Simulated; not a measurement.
# InSiSb: the cost of one run

Method: DFT PBE+D3(BJ), scalar-relativistic, plane waves, PAW.

6 further runs of the same task are left out: 6 set aside as unsound or not needed. Runs told in other sessions of the task aren't counted.

## (1) The starting structure

The structure is trigonal, space group P3m1 (No. 156). Conventional cell: a = 4.645 Å, b = 4.645 Å, c = 17.775 Å, α = 90.00°, β = 90.00°, γ = 120.00°. In (site symmetry 3m) has 3 Sb at 2.79 Å in its first shell of neighbours. Around Sb (site symmetry 3m) lie 3 In at 2.79 Å and 1 Si at 2.97 Å. Si (site symmetry 3m) is surrounded by 1 Sb at 2.97 Å.

As a file:

```
CELL_PARAMETERS angstrom
4.64532 0.00000 0.00000
-2.32266 4.02297 0.00000
0.00000 0.00000 17.77456
ATOMIC_POSITIONS crystal
In 0.33333 0.66667 0.26862
Sb 0.66667 0.33333 0.22504
Si 0.66667 0.33333 0.39239
```


## (3) Plan of the scan

Atoms count from 1 in the order of the input.

Si is moved over the surface cell at a fixed height above a rigid substrate; the origin of the map has the adsorbate above In1; the height is held at 2.20 Å.

First coordinate, position of Si3 along the first surface vector, from above In1: 9 values from 0.000 to 0.889, periodic. Second coordinate, position of Si3 along the second surface vector, from above In1: 9 values from 0.000 to 0.889, periodic.

Nothing else is relaxed. Points are written as (first, second).

The two vectors of the plane (Å): (4.645, 0.000, 0.000); (-2.323, 4.023, 0.000).

(The set-up runs are not shown.)

## (4) Point (4/9, 2/9) of the map's two axes

File input.yaml:

```yaml
crystal:
  lattice:
    - [4.6453219063, 0.0, 0.0]
    - [-2.3226609532, 4.0229667796, 0.0]
    - [0.0, 0.0, 17.7745581424]
  atoms:
    - { symbol: In, position: [0.3333333333, 0.6666666667, 0.2686175434] }
    - { symbol: Sb, position: [0.6666666667, 0.3333333333, 0.2250407559] }
    - { symbol: Si, position: [0.7777777778, 0.8888888889, 0.3923899591], spin: 2.0 }
basis:
  ecutwfc: 420
kpoints:
  mp_grid: { grid: [6, 6, 1] }
hamiltonian:
  xc: pbe
  pseudopotentials: { kind: paw, paw: { folder: soft_1 } }
  dispersion: d3bj
scf:
  occupations: { method: gaussian, width: 0.05 }
output:
  forces: true
  eigenvalues: true
  populations: true
magnetization:
  spin_polarized: true
efield:
  axis: 3
  dipole_correction: true
  ramp_width: 0.04
```

Launch:

```console
$ dft run input.yaml --threads 1 --pin off --max-ram 3072MiB --backend cpu --events-out ev --progress --plain --runs-dir out
```

Q: Estimate wall time and peak memory on 1 thread of Intel Xeon 6975P-C (Granite Rapids), shared host.

About 20 s, with a peak of 0.57 GiB.
